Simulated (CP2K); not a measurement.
# C2H4BN (SMILES CB1C=N1): PM6

What is the vertical electron affinity of C2H4BN at PM6? 

Program for the calculation: CP2K 2026.2.

4 further runs of the same task are left out: 4 set aside as unsound or not needed.

### Step 1. The system as given

C2H4BN: 8 atoms, total charge 0, spin state singlet. SMILES: `CB1C=N1`. The shape is that of a GFN2-xTB optimisation.

Bond lengths: C1–B2 1.557 Å, B2–C3 1.460 Å, B2–N4 1.446 Å, C3–N4 1.304 Å, C1–H5 1.088 Å, C1–H6 1.087 Å, C1–H7 1.089 Å, C3–H8 1.071 Å. Some angles: C1–B2–C3 157.7°, C1–B2–N4 148.9°, C3–B2–N4 53.3°, B2–C3–N4 62.8°, B2–N4–C3 63.9°, B2–C1–H5 112.6°, B2–C1–H6 112.6°, B2–C1–H7 108.9°, B2–C3–H8 166.6°, N4–C3–H8 130.6°.

### Step 2. A single-point energy at PM6

Input file molecule.xyz:

```xyz
8

C      0.200870     1.205120    -0.197010
B     -0.181460    -0.268740     0.129530
C     -0.033330    -1.719560     0.195760
N     -1.153430    -1.213590     0.632120
H      1.273570     1.379200    -0.145440
H     -0.293020     1.920300     0.456100
H     -0.111850     1.433430    -1.214760
H      0.298640    -2.736180     0.143690
```

Input file calc.inp:

```
&GLOBAL
  PROJECT calc
  RUN_TYPE ENERGY
  PRINT_LEVEL MEDIUM
&END GLOBAL
&FORCE_EVAL
  METHOD QUICKSTEP
  &DFT
    &QS
      METHOD PM6
      EPS_DEFAULT 1.0E-10
      &SE
        &COULOMB
          CUTOFF [angstrom] 50
          RC_RANGE [angstrom] 0
        &END COULOMB
        &EXCHANGE
          CUTOFF [angstrom] 50
          RC_RANGE [angstrom] 0
        &END EXCHANGE
      &END SE
    &END QS
    &POISSON
      PERIODIC NONE
      POISSON_SOLVER ANALYTIC
    &END POISSON
    &SCF
      SCF_GUESS ATOMIC
      EPS_SCF 1.0E-06
      MAX_SCF 150
      ADDED_MOS 4
      &DIAGONALIZATION
        ALGORITHM STANDARD
      &END DIAGONALIZATION
      &MIXING
        METHOD DIRECT_P_MIXING
        ALPHA 0.4
      &END MIXING
    &END SCF
    &PRINT
      &MOMENTS
        PERIODIC F
        REFERENCE COM
        MAX_MOMENT 1
      &END MOMENTS
      &MO ON
        ENERGIES T
        OCCUPATION_NUMBERS T
        NDIGITS 6
        &EACH
          QS_SCF 0
        &END EACH
        ADD_LAST NUMERIC
      &END MO
      &HIRSHFELD OFF
      &END HIRSHFELD
    &END PRINT
  &END DFT
  &SUBSYS
    &CELL
      ABC 10.4 12.7 9.8
      PERIODIC NONE
    &END CELL
    &TOPOLOGY
      COORD_FILE_NAME molecule.xyz
      COORD_FILE_FORMAT XYZ
      &CENTER_COORDINATES
      &END CENTER_COORDINATES
    &END TOPOLOGY
  &END SUBSYS
&END FORCE_EVAL
```

Run with:

```bash
$ OMP_NUM_THREADS=1 cp2k.psmp -i calc.inp -o calc.out
```

Standard output:

```text
CP2K| version string:                                       CP2K version 2026.2
[...]
 GLOBAL| Method name                                                        CP2K
[...]
 GLOBAL| Run type                                                         ENERGY
[...]
                             - Atoms:                                          8
[...]
                             - Spherical basis functions:                     20
[...]
 Number of electrons:                                                         20
[...]
     1 P_Mix/Diag. 0.40E+00    0.0     0.82111418       -13.8192857922 -1.38E+01
[...]
    17 DIIS/Diag.  0.99E-07    0.0     0.00000016       -19.5480875393 -1.74E-12
  *** SCF run converged in    17 steps ***
  Core-core repulsion energy [eV]:                           1050.75939040810886
  Core Hamiltonian energy [eV]:                              -844.02924817248368
  Two-electron integral energy [eV]:                        -1477.32131185588014
  Electronic energy [eV]:                                   -1582.68990410042375
  Total energy [eV]:                                         -531.93051369231478
  Atomic reference energy [eV]:                               534.52218026283765
  Heat of formation [kcal/mol]:                                59.76525564906595
[...]
 SE_DIPOLE| Moment [Debye]         -2.20524686      -0.88867246       1.16096947
 SE_DIPOLE| Derivative [a.u.]       0.00000000       0.00000000       0.00000000
 ENERGY| Total FORCE_EVAL ( QS ) energy [hartree]            -19.548087539258013
[...]
```

Wall time 0.28 s (1 thread of Arm Neoverse V1, shared host).

### Step 3. The doublet anion

molecule.xyz is that of step 2.

Input file run.inp:

```
&GLOBAL
   PROJECT_NAME run
   RUN_TYPE ENERGY
   PRINT_LEVEL MEDIUM
&END

&FORCE_EVAL
   METHOD QUICKSTEP
   &DFT
      CHARGE -1
      MULTIPLICITY 2
      UNRESTRICTED_KOHN_SHAM T
      # Quickstep
      &QS
         METHOD PM6
         EPS_DEFAULT 1.0E-10
         &SE
            &COULOMB
               CUTOFF [angstrom] 50
               RC_RANGE [angstrom] 0
            &END
            &EXCHANGE
               CUTOFF [angstrom] 50
               RC_RANGE [angstrom] 0
            &END
         &END
      &END
      &POISSON
         PERIODIC NONE
         POISSON_SOLVER ANALYTIC
      &END
      &SCF
         SCF_GUESS ATOMIC
         EPS_SCF 1.0E-06
         MAX_SCF 50
         &OT
            MINIMIZER DIIS
            PRECONDITIONER FULL_ALL
         &END
         &OUTER_SCF
            EPS_SCF 1.0E-06
            MAX_SCF 10
         &END
      &END
      # extra output
      &PRINT
         &MOMENTS
            PERIODIC F
            REFERENCE COM
            MAX_MOMENT 1
         &END
         &MO_CUBES
            NLUMO 3
            NHOMO -1
            WRITE_CUBE F
         &END
         &HIRSHFELD OFF
         &END
      &END
   &END
   # structure
   &SUBSYS
      &CELL
         ABC 10.4 12.7 9.8
         PERIODIC NONE
      &END
      &TOPOLOGY
         COORD_FILE_NAME molecule.xyz
         COORD_FILE_FORMAT XYZ
         &CENTER_COORDINATES
         &END
      &END
   &END
&END
```

Run with:

```bash
$ OMP_NUM_THREADS=1 cp2k.psmp run.inp > run.out
```

Standard output:

```text
CP2K| version string:                                       CP2K version 2026.2
[...]
 GLOBAL| Method name                                                        CP2K
[...]
 GLOBAL| Run type                                                         ENERGY
[...]
                             - Atoms:                                          8
[...]
                             - Spherical basis functions:                     20
[...]
 Number of electrons:                                                         11
[...]
     1 OT DIIS     0.15E+00    0.0     0.16940234       -15.5360326766 -1.55E+01
[...]
     6 OT DIIS     0.15E+00    0.0     0.00000076       -19.5582072911 -9.35E-10
  *** SCF run converged in     6 steps ***
  Core-core repulsion energy [eV]:                           1050.75939040810886
  Core Hamiltonian energy [eV]:                              -869.14269947836726
  Two-electron integral energy [eV]:                        -1427.64515414558264
  Electronic energy [eV]:                                   -1582.96527655115869
  Total energy [eV]:                                         -532.20588614304961
  Atomic reference energy [eV]:                               534.52218026283765
  Heat of formation [kcal/mol]:                                53.41501557417871
[...]
 SE_DIPOLE| Moment [Debye]         -2.27384140      -3.46149751       1.45161046
 SE_DIPOLE| Derivative [a.u.]       0.00000000       0.00000000       0.00000000
 *** WARNING in qs_scf_post_se.F:140 :: Printing of MO cube files not ***
 *** implemented for Semi-Empirical method.                           ***
 ENERGY| Total FORCE_EVAL ( QS ) energy [hartree]            -19.558207291056984
[...]
```

It took 1.2 s on 1 thread of Arm Neoverse V1, shared host.

### Step 4. Results

Level: PM6.

| quantity | value |
| --- | --- |
| singlet C2H4BN: total energy | -19.54809 Eh |
| singlet C2H4BN: dipole moment | 2.65 D |
| singlet C2H4BN: HOMO energy | -9.57 eV |
| singlet C2H4BN: LUMO energy | 0.28 eV |
| singlet C2H4BN: HOMO–LUMO gap | 9.86 eV |
| singlet C2H4BN: heat of formation | 59.8 kcal/mol |
| doublet anion: total energy | -19.55821 Eh |
| doublet anion: heat of formation | 53.4 kcal/mol |
| vertical electron affinity (to the doublet anion) | 0.275 eV |

What this shows: At fixed nuclei the extra electron is bound by 0.28 eV (26.6 kJ/mol). A minimal valence basis can't be trusted even for the sign of an electron affinity.
